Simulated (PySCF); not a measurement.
# C3H5NOSi: core binding energies at several levels of theory, part 3 of 4

PySCF 2.14.0. Atoms count from 0.

## Step 7: X-ray photoelectron lines: HF, X2C

Job settings and geometry (Å):

```
{"job": {"kind": "xps", "xc": "HF"}, "charge": 0, "multiplicity": 1}
O     -2.240623    -1.552473    -0.281943
C     -1.837221    -0.766092     0.532429
C     -0.505251    -0.090414     0.415664
N     -0.081670     0.735107     1.311535
Si     1.432972     0.939618     0.340253
C      0.467718    -0.297299    -0.730531
H     -2.413758    -0.472077     1.443914
H      2.667926     0.464316     1.025847
H      1.633555     2.320329    -0.184143
H      0.079146     0.028214    -1.707574
H      0.835708    -1.329892    -0.826943
```

With the program's defaults for keys left out, this is: delta-SCF UKS HF, pcX-2 on the ionised atom, pcseg-1 elsewhere, spin-free X2C.

What it wrote:

```text
ground state, core basis on atom 0 (O), 144 functions
  cycle   1  E = -535.17129652  |g| = 8.32e-01
  cycle   2  E = -535.26239597  |g| = 6.96e-01
  cycle   3  E = -535.35022721  |g| = 7.69e-02
  cycle   4  E = -535.35304795  |g| = 2.49e-02
  cycle   5  E = -535.35335222  |g| = 1.04e-02
  cycle   6  E = -535.35341239  |g| = 5.41e-03
  cycle   7  E = -535.35342670  |g| = 1.90e-03
  cycle   8  E = -535.35342859  |g| = 4.77e-04
  E(ground) = -535.35342859 Eh
hole in O 1s of atom 0
  cycle   1  E = -514.75849493  |g| = 2.19e+00
  cycle   2  E = -515.26251788  |g| = 1.22e+00
  cycle   3  E = -515.58844588  |g| = 1.19e-01
  cycle   4  E = -515.59430856  |g| = 3.80e-02
  cycle   5  E = -515.59522332  |g| = 1.87e-02
  cycle   6  E = -515.59564690  |g| = 9.58e-03
  cycle   7  E = -515.59573702  |g| = 3.70e-03
  cycle   8  E = -515.59577067  |g| = 2.61e-03
  cycle   9  E = -515.59579656  |g| = 2.31e-03
  cycle  10  E = -515.59581565  |g| = 2.32e-03
  cycle  11  E = -515.59580025  |g| = 2.25e-03
  cycle  12  E = -515.59564938  |g| = 1.43e-03
  cycle  13  E = -515.59559410  |g| = 9.83e-04
  cycle  14  E = -515.59559019  |g| = 4.44e-04
  E(ion) = -515.59559019 Eh   <S^2> = 0.7810   hole on atom = 1.000   binding energy = 537.638 eV
ground state, core basis on atom 1 (C), 144 functions
  cycle   1  E = -535.32977014  |g| = 4.66e-02
  cycle   2  E = -535.32996981  |g| = 3.10e-02
  cycle   3  E = -535.33013725  |g| = 4.70e-03
  cycle   4  E = -535.33014248  |g| = 5.65e-04
  cycle   5  E = -535.33014266  |g| = 2.21e-04
  E(ground) = -535.33014266 Eh
hole in C 1s of atom 1
  cycle   1  E = -523.97944802  |g| = 1.48e+00
  cycle   2  E = -524.22829150  |g| = 9.32e-01
  cycle   3  E = -524.49563076  |g| = 2.31e-01
  cycle   4  E = -524.51561457  |g| = 7.08e-02
  cycle   5  E = -524.51850765  |g| = 2.95e-02
  cycle   6  E = -524.52066942  |g| = 2.87e-02
  cycle   7  E = -524.52190771  |g| = 2.91e-02
  cycle   8  E = -524.51913148  |g| = 2.61e-02
  cycle   9  E = -524.51424032  |g| = 1.65e-02
  cycle  10  E = -524.51381787  |g| = 1.12e-02
  cycle  11  E = -524.51413347  |g| = 8.84e-03
  cycle  12  E = -524.51438838  |g| = 8.23e-03
  cycle  13  E = -524.51501462  |g| = 6.82e-03
  cycle  14  E = -524.51580756  |g| = 3.73e-03
  cycle  15  E = -524.51585589  |g| = 1.83e-03
  cycle  16  E = -524.51584772  |g| = 1.06e-03
  cycle  17  E = -524.51584839  |g| = 5.57e-04
  cycle  18  E = -524.51584864  |g| = 3.02e-04
  E(ion) = -524.51584864 Eh   <S^2> = 0.9746   hole on atom = 1.000   binding energy = 294.272 eV
ground state, core basis on atom 2 (C), 144 functions
  cycle   1  E = -535.33255845  |g| = 3.56e-02
  cycle   2  E = -535.33275169  |g| = 8.69e-03
  cycle   3  E = -535.33276774  |g| = 4.48e-03
  cycle   4  E = -535.33277236  |g| = 9.99e-04
  cycle   5  E = -535.33277267  |g| = 3.50e-04
  E(ground) = -535.33277267 Eh
hole in C 1s of atom 2
  cycle   1  E = -524.01348186  |g| = 1.50e+00
  cycle   2  E = -524.22682703  |g| = 1.02e+00
  cycle   3  E = -524.56291402  |g| = 2.05e-01
  cycle   4  E = -524.58015669  |g| = 6.93e-02
  cycle   5  E = -524.58291715  |g| = 2.83e-02
  cycle   6  E = -524.58473714  |g| = 2.34e-02
  cycle   7  E = -524.58627944  |g| = 2.17e-02
  cycle   8  E = -524.58837559  |g| = 2.08e-02
  cycle   9  E = -524.59163808  |g| = 1.84e-02
  cycle  10  E = -524.59573129  |g| = 1.09e-02
  cycle  11  E = -524.59461132  |g| = 1.46e-02
  cycle  12  E = -524.59557739  |g| = 1.18e-02
  cycle  13  E = -524.59613140  |g| = 1.18e-02
  cycle  14  E = -524.59743322  |g| = 1.07e-02
  cycle  15  E = -524.59824808  |g| = 2.87e-03
  cycle  16  E = -524.59819827  |g| = 2.50e-03
  cycle  17  E = -524.59825717  |g| = 7.42e-04
  cycle  18  E = -524.59825830  |g| = 3.76e-04
  E(ion) = -524.59825830 Eh   <S^2> = 1.3815   hole on atom = 1.000   binding energy = 292.101 eV
ground state, core basis on atom 3 (N), 144 functions
  cycle   1  E = -535.34056045  |g| = 3.56e-02
  cycle   2  E = -535.34069872  |g| = 1.41e-02
  cycle   3  E = -535.34073350  |g| = 6.51e-03
  cycle   4  E = -535.34074276  |g| = 6.22e-04
  cycle   5  E = -535.34074296  |g| = 2.80e-04
  E(ground) = -535.34074296 Eh
hole in N 1s of atom 3
  cycle   1  E = -519.76119868  |g| = 1.84e+00
  cycle   2  E = -520.07515497  |g| = 1.20e+00
  cycle   3  E = -520.47966637  |g| = 1.53e-01
  cycle   4  E = -520.48955046  |g| = 4.51e-02
  cycle   5  E = -520.49092972  |g| = 2.24e-02
  cycle   6  E = -520.49192450  |g| = 1.46e-02
  cycle   7  E = -520.49234225  |g| = 9.59e-03
  cycle   8  E = -520.49266487  |g| = 6.62e-03
  cycle   9  E = -520.49288816  |g| = 4.29e-03
  cycle  10  E = -520.49299429  |g| = 3.63e-03
[... 30 cycles left out ...]
  cycle  41  E = -520.49242950  |g| = 5.70e-04
  cycle  42  E = -520.49243165  |g| = 5.72e-04
  cycle  43  E = -520.49242678  |g| = 5.67e-04
  cycle  44  E = -520.49242582  |g| = 5.86e-04
  cycle  45  E = -520.49238798  |g| = 9.79e-04
  cycle  46  E = -520.49242755  |g| = 5.61e-04
  cycle  47  E = -520.49243225  |g| = 5.66e-04
  cycle  48  E = -520.49242533  |g| = 5.59e-04
  cycle  49  E = -520.49242511  |g| = 5.57e-04
  cycle  50  E = -520.49242370  |g| = 5.47e-04
hole again with damping 0.5
  cycle   1  E = -519.76119868  |g| = 1.84e+00
  cycle   2  E = -520.07515497  |g| = 1.20e+00
  cycle   3  E = -520.48112109  |g| = 1.48e-01
  cycle   4  E = -520.48825294  |g| = 5.15e-02
  cycle   5  E = -520.48957905  |g| = 3.54e-02
  cycle   6  E = -520.49098959  |g| = 2.16e-02
  cycle   7  E = -520.49187789  |g| = 1.41e-02
  cycle   8  E = -520.49249347  |g| = 7.96e-03
  cycle   9  E = -520.49277928  |g| = 5.37e-03
  cycle  10  E = -520.49293813  |g| = 4.02e-03
[... 60 cycles left out ...]
  cycle  71  E = -520.49246011  |g| = 8.68e-04
  cycle  72  E = -520.49246234  |g| = 9.02e-04
  cycle  73  E = -520.49245628  |g| = 8.16e-04
  cycle  74  E = -520.49247080  |g| = 1.03e-03
  cycle  75  E = -520.49246749  |g| = 9.82e-04
  cycle  76  E = -520.49248685  |g| = 1.27e-03
  cycle  77  E = -520.49247634  |g| = 1.11e-03
  cycle  78  E = -520.49245453  |g| = 8.21e-04
  cycle  79  E = -520.49244359  |g| = 7.03e-04
  cycle  80  E = -520.49241357  |g| = 7.05e-04
hole again, all orbitals by overlap
  cycle   1  E = -519.76119868  |g| = 1.84e+00
  cycle   2  E = -520.07515497  |g| = 1.20e+00
  cycle   3  E = -520.48112109  |g| = 1.48e-01
  cycle   4  E = -520.48825294  |g| = 5.15e-02
  cycle   5  E = -520.48957905  |g| = 3.54e-02
  cycle   6  E = -520.49098959  |g| = 2.16e-02
  cycle   7  E = -520.49187789  |g| = 1.41e-02
  cycle   8  E = -520.49249347  |g| = 7.96e-03
  cycle   9  E = -520.49277928  |g| = 5.37e-03
  cycle  10  E = -520.49293813  |g| = 4.02e-03
[... 60 cycles left out ...]
  cycle  71  E = -520.49246011  |g| = 8.68e-04
  cycle  72  E = -520.49246234  |g| = 9.02e-04
  cycle  73  E = -520.49245628  |g| = 8.16e-04
  cycle  74  E = -520.49247080  |g| = 1.03e-03
  cycle  75  E = -520.49246749  |g| = 9.82e-04
  cycle  76  E = -520.49248685  |g| = 1.27e-03
  cycle  77  E = -520.49247634  |g| = 1.11e-03
  cycle  78  E = -520.49245453  |g| = 8.21e-04
  cycle  79  E = -520.49244359  |g| = 7.03e-04
  cycle  80  E = -520.49241357  |g| = 7.05e-04
  E(ion) = -520.49241357 Eh   <S^2> = 0.8458   hole on atom = 1.000   binding energy = 404.044 eV
ground state, core basis on atom 4 (Si), 155 functions
  cycle   1  E = -535.39670540  |g| = 7.60e-02
  cycle   2  E = -535.39698078  |g| = 1.55e-02
  cycle   3  E = -535.39701215  |g| = 9.75e-03
  cycle   4  E = -535.39703259  |g| = 1.16e-03
  cycle   5  E = -535.39703317  |g| = 4.62e-04
  E(ground) = -535.39703317 Eh
hole in Si 1s of atom 4
  cycle   1  E = -466.42055742  |g| = 4.32e+00
  cycle   2  E = -467.35736162  |g| = 1.02e+00
  cycle   3  E = -467.46745983  |g| = 1.07e-01
  cycle   4  E = -467.47163975  |g| = 3.02e-02
  cycle   5  E = -467.47214391  |g| = 8.55e-03
  cycle   6  E = -467.47222833  |g| = 4.83e-03
  cycle   7  E = -467.47226476  |g| = 2.77e-03
  cycle   8  E = -467.47228272  |g| = 1.51e-03
  cycle   9  E = -467.47228986  |g| = 9.36e-04
  cycle  10  E = -467.47229353  |g| = 6.35e-04
  cycle  11  E = -467.47229513  |g| = 5.34e-04
  cycle  12  E = -467.47229627  |g| = 4.80e-04
  E(ion) = -467.47229627 Eh   <S^2> = 0.7564   hole on atom = 1.000   binding energy = 1848.326 eV
hole in Si 2p of atom 4
  cycle   1  E = -531.13425413  |g| = 1.21e+00
  cycle   2  E = -531.41613754  |g| = 4.19e-01
  cycle   3  E = -531.45353073  |g| = 4.11e-02
  cycle   4  E = -531.45457326  |g| = 1.71e-02
  cycle   5  E = -531.45484234  |g| = 7.34e-03
  cycle   6  E = -531.45494714  |g| = 4.38e-03
  cycle   7  E = -531.45498715  |g| = 2.56e-03
  cycle   8  E = -531.45500328  |g| = 1.54e-03
  cycle   9  E = -531.45501045  |g| = 9.67e-04
  cycle  10  E = -531.45501470  |g| = 7.35e-04
  cycle  11  E = -531.45501719  |g| = 6.68e-04
  cycle  12  E = -531.45501990  |g| = 6.34e-04
  cycle  13  E = -531.45502283  |g| = 6.14e-04
  cycle  14  E = -531.45502571  |g| = 6.00e-04
  cycle  15  E = -531.45502920  |g| = 5.96e-04
  cycle  16  E = -531.45502964  |g| = 5.97e-04
  cycle  17  E = -531.45502841  |g| = 5.91e-04
  cycle  18  E = -531.45502289  |g| = 5.64e-04
  cycle  19  E = -531.45501283  |g| = 4.94e-04
  E(ion) = -531.45501283 Eh   <S^2> = 0.7617   hole on atom = 1.002   binding energy = 107.268 eV
  2p3/2 = 107.061 eV   2p1/2 = 107.655 eV
ground state, core basis on atom 5 (C), 144 functions
  cycle   1  E = -535.32671578  |g| = 2.97e-02
  cycle   2  E = -535.32684829  |g| = 6.35e-03
  cycle   3  E = -535.32685736  |g| = 4.04e-03
  cycle   4  E = -535.32686133  |g| = 7.42e-04
  cycle   5  E = -535.32686160  |g| = 2.59e-04
  E(ground) = -535.32686160 Eh
hole in C 1s of atom 5
  cycle   1  E = -524.08037698  |g| = 1.50e+00
  cycle   2  E = -524.41277570  |g| = 8.24e-01
  cycle   3  E = -524.63860877  |g| = 1.32e-01
  cycle   4  E = -524.64530020  |g| = 4.97e-02
  cycle   5  E = -524.64655096  |g| = 1.71e-02
  cycle   6  E = -524.64703210  |g| = 9.48e-03
  cycle   7  E = -524.64725266  |g| = 3.97e-03
  cycle   8  E = -524.64729242  |g| = 1.83e-03
  cycle   9  E = -524.64730308  |g| = 1.51e-03
  cycle  10  E = -524.64730850  |g| = 1.46e-03
  cycle  11  E = -524.64731435  |g| = 1.47e-03
  cycle  12  E = -524.64730888  |g| = 1.45e-03
  cycle  13  E = -524.64727574  |g| = 1.37e-03
  cycle  14  E = -524.64725484  |g| = 1.30e-03
  cycle  15  E = -524.64724501  |g| = 1.17e-03
  cycle  16  E = -524.64724033  |g| = 9.35e-04
  cycle  17  E = -524.64723989  |g| = 5.52e-04
  cycle  18  E = -524.64723985  |g| = 2.60e-04
  E(ion) = -524.64723985 Eh   <S^2> = 0.7937   hole on atom = 1.000   binding energy = 290.607 eV
```

Run time: 73 s. Hardware: 1 thread of AMD EPYC 7R43, shared host; peak memory 0.57 GiB.

Diagnosis: The run did not converge. Numbers from the part that failed are no properties of the molecule.

## Step 8: X-ray photoelectron lines: SCAN, X2C

The job, as its differences from that of step 7:

```diff
@@ -1,2 +1,2 @@
-{"job": {"kind": "xps", "xc": "HF"}, "charge": 0, "multiplicity": 1}
+{"job": {"kind": "xps", "basis": "pcX-1"}, "charge": 0, "multiplicity": 1}
 O     -2.240623    -1.552473    -0.281943
```

With the program's defaults for keys left out, this is: delta-SCF UKS SCAN, pcX-1 on the ionised atom, pcseg-1 elsewhere, spin-free X2C.

What it wrote:

```text
ground state, core basis on atom 0 (O), 123 functions
  cycle   1  E = -537.10060040  |g| = 8.66e-01
  cycle   2  E = -536.40225596  |g| = 2.02e+00
  cycle   3  E = -537.23031700  |g| = 2.76e-01
  cycle   4  E = -537.24363829  |g| = 1.48e-01
  cycle   5  E = -537.24723137  |g| = 8.43e-02
  cycle   6  E = -537.24895369  |g| = 1.69e-02
  cycle   7  E = -537.24902276  |g| = 5.25e-03
  cycle   8  E = -537.24902902  |g| = 1.38e-03
  cycle   9  E = -537.24903046  |g| = 1.46e-04
  E(ground) = -537.29038977 Eh
hole in O 1s of atom 0
  cycle   1  E = -516.63443174  |g| = 2.21e+00
  cycle   2  E = -515.08177437  |g| = 2.47e+00
  cycle   3  E = -516.60426549  |g| = 1.27e+00
  cycle   4  E = -517.32282528  |g| = 5.57e-01
  cycle   5  E = -517.43069728  |g| = 2.44e-01
  cycle   6  E = -517.45809931  |g| = 7.33e-02
  cycle   7  E = -517.46093446  |g| = 1.46e-02
  cycle   8  E = -517.46107671  |g| = 5.97e-03
  cycle   9  E = -517.46111509  |g| = 4.03e-03
  cycle  10  E = -517.46114431  |g| = 2.82e-03
  cycle  11  E = -517.46117916  |g| = 2.53e-03
  cycle  12  E = -517.46125174  |g| = 1.76e-03
  cycle  13  E = -517.46127751  |g| = 1.29e-03
  cycle  14  E = -517.46128314  |g| = 1.11e-03
  cycle  15  E = -517.46128961  |g| = 7.61e-04
  cycle  16  E = -517.46129485  |g| = 5.85e-04
  cycle  17  E = -517.46130028  |g| = 4.12e-04
  E(ion) = -517.50471932 Eh   <S^2> = 0.8012   hole on atom = 1.000   binding energy = 538.396 eV
ground state, core basis on atom 1 (C), 123 functions
  cycle   1  E = -537.24591454  |g| = 3.33e-02
  cycle   2  E = -537.24552745  |g| = 5.29e-02
  cycle   3  E = -537.24605392  |g| = 1.83e-02
  cycle   4  E = -537.24611674  |g| = 4.60e-03
  cycle   5  E = -537.24611962  |g| = 3.07e-03
  cycle   6  E = -537.24612356  |g| = 4.73e-04
  E(ground) = -537.29012337 Eh
hole in C 1s of atom 1
  cycle   1  E = -525.90164754  |g| = 1.50e+00
  cycle   2  E = -523.41541529  |g| = 2.48e+00
  cycle   3  E = -525.79423470  |g| = 1.11e+00
  cycle   4  E = -526.23409620  |g| = 7.11e-01
  cycle   5  E = -526.41908783  |g| = 2.77e-01
  cycle   6  E = -526.43941812  |g| = 1.63e-01
  cycle   7  E = -526.45402563  |g| = 4.78e-02
  cycle   8  E = -526.45544087  |g| = 1.54e-02
  cycle   9  E = -526.45561032  |g| = 7.02e-03
  cycle  10  E = -526.45569700  |g| = 5.65e-03
  cycle  11  E = -526.45579131  |g| = 4.47e-03
  cycle  12  E = -526.45586264  |g| = 3.94e-03
  cycle  13  E = -526.45594537  |g| = 3.82e-03
  cycle  14  E = -526.45602054  |g| = 3.66e-03
  cycle  15  E = -526.45616399  |g| = 2.73e-03
  cycle  16  E = -526.45619730  |g| = 2.18e-03
  cycle  17  E = -526.45619375  |g| = 3.14e-03
  cycle  18  E = -526.45622599  |g| = 9.42e-04
  cycle  19  E = -526.45622564  |g| = 7.79e-04
  cycle  20  E = -526.45622299  |g| = 1.15e-03
  cycle  21  E = -526.45622838  |g| = 6.82e-04
  cycle  22  E = -526.45622761  |g| = 7.66e-04
  cycle  23  E = -526.45623069  |g| = 6.26e-04
  cycle  24  E = -526.45623251  |g| = 2.44e-04
  E(ion) = -526.49860829 Eh   <S^2> = 0.8684   hole on atom = 1.000   binding energy = 293.652 eV
ground state, core basis on atom 2 (C), 123 functions
  cycle   1  E = -537.24667678  |g| = 5.12e-02
  cycle   2  E = -537.24558435  |g| = 8.72e-02
  cycle   3  E = -537.24703078  |g| = 2.84e-02
  cycle   4  E = -537.24720876  |g| = 5.32e-03
  cycle   5  E = -537.24721309  |g| = 2.14e-03
  cycle   6  E = -537.24721429  |g| = 7.91e-04
  cycle   7  E = -537.24721534  |g| = 1.96e-04
  E(ground) = -537.29133595 Eh
hole in C 1s of atom 2
  cycle   1  E = -525.92619449  |g| = 1.52e+00
  cycle   2  E = -523.56303550  |g| = 2.58e+00
  cycle   3  E = -526.22657449  |g| = 7.31e-01
  cycle   4  E = -525.64419897  |g| = 1.23e+00
  cycle   5  E = -526.45661333  |g| = 2.62e-01
  cycle   6  E = -526.49537527  |g| = 1.00e-01
  cycle   7  E = -526.49932205  |g| = 5.81e-02
  cycle   8  E = -526.50095628  |g| = 2.18e-02
  cycle   9  E = -526.50126642  |g| = 8.28e-03
  cycle  10  E = -526.50138748  |g| = 5.69e-03
  cycle  11  E = -526.50146311  |g| = 3.90e-03
  cycle  12  E = -526.50150910  |g| = 2.34e-03
  cycle  13  E = -526.50152819  |g| = 1.01e-03
  cycle  14  E = -526.50153111  |g| = 3.96e-04
  E(ion) = -526.54412221 Eh   <S^2> = 0.8428   hole on atom = 1.000   binding energy = 292.447 eV
ground state, core basis on atom 3 (N), 123 functions
  cycle   1  E = -537.24749434  |g| = 5.86e-02
  cycle   2  E = -537.24376942  |g| = 1.40e-01
  cycle   3  E = -537.24810511  |g| = 1.51e-02
  cycle   4  E = -537.24815056  |g| = 8.96e-03
  cycle   5  E = -537.24816227  |g| = 4.55e-03
  cycle   6  E = -537.24816765  |g| = 4.98e-04
  E(ground) = -537.29039320 Eh
hole in N 1s of atom 3
  cycle   1  E = -521.65999833  |g| = 1.86e+00
  cycle   2  E = -519.41756313  |g| = 2.60e+00
  cycle   3  E = -521.71716398  |g| = 1.20e+00
  cycle   4  E = -522.28906274  |g| = 4.97e-01
  cycle   5  E = -522.35482165  |g| = 2.54e-01
  cycle   6  E = -522.38275345  |g| = 3.20e-02
  cycle   7  E = -522.38327010  |g| = 1.05e-02
  cycle   8  E = -522.38332758  |g| = 5.42e-03
  cycle   9  E = -522.38334741  |g| = 2.53e-03
  cycle  10  E = -522.38335640  |g| = 1.31e-03
  cycle  11  E = -522.38335877  |g| = 6.91e-04
  cycle  12  E = -522.38336224  |g| = 4.19e-04
  E(ion) = -522.42483026 Eh   <S^2> = 0.7858   hole on atom = 1.000   binding energy = 404.513 eV
ground state, core basis on atom 4 (Si), 135 functions
  cycle   1  E = -537.34432361  |g| = 1.83e-01
  cycle   2  E = -537.34268998  |g| = 9.42e-02
  cycle   3  E = -537.33849674  |g| = 1.60e-01
  cycle   4  E = -537.34470031  |g| = 1.66e-02
  cycle   5  E = -537.34474050  |g| = 9.79e-03
  cycle   6  E = -537.34475890  |g| = 2.44e-03
  cycle   7  E = -537.34475969  |g| = 2.27e-04
  E(ground) = -537.34657090 Eh
hole in Si 1s of atom 4
  cycle   1  E = -468.38763253  |g| = 4.35e+00
  cycle   2  E = -466.49888165  |g| = 2.61e+00
  cycle   3  E = -462.15403137  |g| = 3.34e+00
  cycle   4  E = -469.01598808  |g| = 9.29e-01
  cycle   5  E = -469.15408048  |g| = 8.04e-01
  cycle   6  E = -469.42515639  |g| = 2.11e-01
  cycle   7  E = -469.44382214  |g| = 7.06e-02
  cycle   8  E = -469.44604248  |g| = 2.71e-02
  cycle   9  E = -469.44648727  |g| = 8.54e-03
  cycle  10  E = -469.44651218  |g| = 4.57e-03
  cycle  11  E = -469.44652271  |g| = 1.51e-03
  cycle  12  E = -469.44652372  |g| = 2.91e-04
  E(ion) = -469.45607677 Eh   <S^2> = 0.7527   hole on atom = 1.000   binding energy = 1847.394 eV
hole in Si 2p of atom 4
  cycle   1  E = -533.04441839  |g| = 1.23e+00
  cycle   2  E = -530.95621537  |g| = 1.84e+00
  cycle   3  E = -530.95757068  |g| = 1.79e+00
  cycle   4  E = -533.18885211  |g| = 6.09e-01
  cycle   5  E = -533.29899539  |g| = 3.60e-01
  cycle   6  E = -533.35721696  |g| = 1.44e-01
  cycle   7  E = -533.36552584  |g| = 5.80e-02
  cycle   8  E = -533.36745357  |g| = 2.56e-02
  cycle   9  E = -533.36772360  |g| = 1.19e-02
  cycle  10  E = -533.36778582  |g| = 2.66e-03
  cycle  11  E = -533.36778885  |g| = 6.82e-04
  cycle  12  E = -533.36778980  |g| = 4.68e-04
  E(ion) = -533.38003099 Eh   <S^2> = 0.7528   hole on atom = 1.002   binding energy = 107.935 eV
  2p3/2 = 107.700 eV   2p1/2 = 108.321 eV
ground state, core basis on atom 5 (C), 123 functions
  cycle   1  E = -537.24601776  |g| = 5.02e-02
  cycle   2  E = -537.24560344  |g| = 6.12e-02
  cycle   3  E = -537.24664716  |g| = 1.31e-02
  cycle   4  E = -537.24667302  |g| = 8.96e-03
  cycle   5  E = -537.24668995  |g| = 2.43e-03
  cycle   6  E = -537.24669296  |g| = 8.81e-04
  cycle   7  E = -537.24669260  |g| = 2.96e-04
  E(ground) = -537.29062243 Eh
hole in C 1s of atom 5
  cycle   1  E = -525.98824435  |g| = 1.51e+00
  cycle   2  E = -524.94131537  |g| = 2.03e+00
  cycle   3  E = -526.39531239  |g| = 6.04e-01
  cycle   4  E = -526.41995269  |g| = 5.38e-01
  cycle   5  E = -526.55889228  |g| = 9.01e-02
  cycle   6  E = -526.56061425  |g| = 7.27e-02
  cycle   7  E = -526.56265706  |g| = 2.11e-02
  cycle   8  E = -526.56285634  |g| = 4.07e-03
  cycle   9  E = -526.56287213  |g| = 1.35e-03
  cycle  10  E = -526.56287396  |g| = 8.30e-04
  cycle  11  E = -526.56287539  |g| = 4.80e-04
  E(ion) = -526.60529508 Eh   <S^2> = 0.7702   hole on atom = 1.000   binding energy = 290.763 eV
```

It took 36 s on 1 thread of AMD EPYC 7R43, shared host; peak memory 0.57 GiB.

The holes in one table. −ε is the ground-state orbital energy:

| hole | stands for | environment | ΔSCF (eV; 2p as the shell's mean) | −ε (eV) | ⟨S²⟩ |
| --- | --- | --- | --- | --- | --- |
| O1s on O0 | O0 | aldehyde oxygen | 538.40 | 516.9 | 0.801 |
| C1s on C1 | C1 | aldehyde carbonyl carbon | 293.65 (doubtful) | 276.3 | 0.868 |
| C1s on C2 | C2 | C=N carbon | 292.45 | 275.7 | 0.843 |
| N1s on N3 | N3 | imine nitrogen | 404.51 | 386.0 | 0.786 |
| Si1s on Si4 | Si4 | silicon bonded to C, N, 2 H, in a 4-membered ring | 1847.39 | 1794.2 | 0.753 |
| Si2p on Si4 | Si4 | silicon bonded to C, N, 2 H, in a 4-membered ring | 107.91 | 97.1 | 0.753 |
| C1s on C5 | C5 | sp3 CH2 bonded to Si | 290.76 | 274.0 | 0.770 |

Doubtful: the ion did not converge, its hole moved, or its ⟨S²⟩ is well above 0.75. Rows just under that mark are hardly safer.

With the spin-orbit splitting: Si4 2p3/2 107.70, 2p1/2 108.32 eV. The table gives each 2p level as the mean over the whole 2p shell (two parts 2p3/2, one part 2p1/2), which differs a little from the single hole in the log.

[end of part 3 of 4]
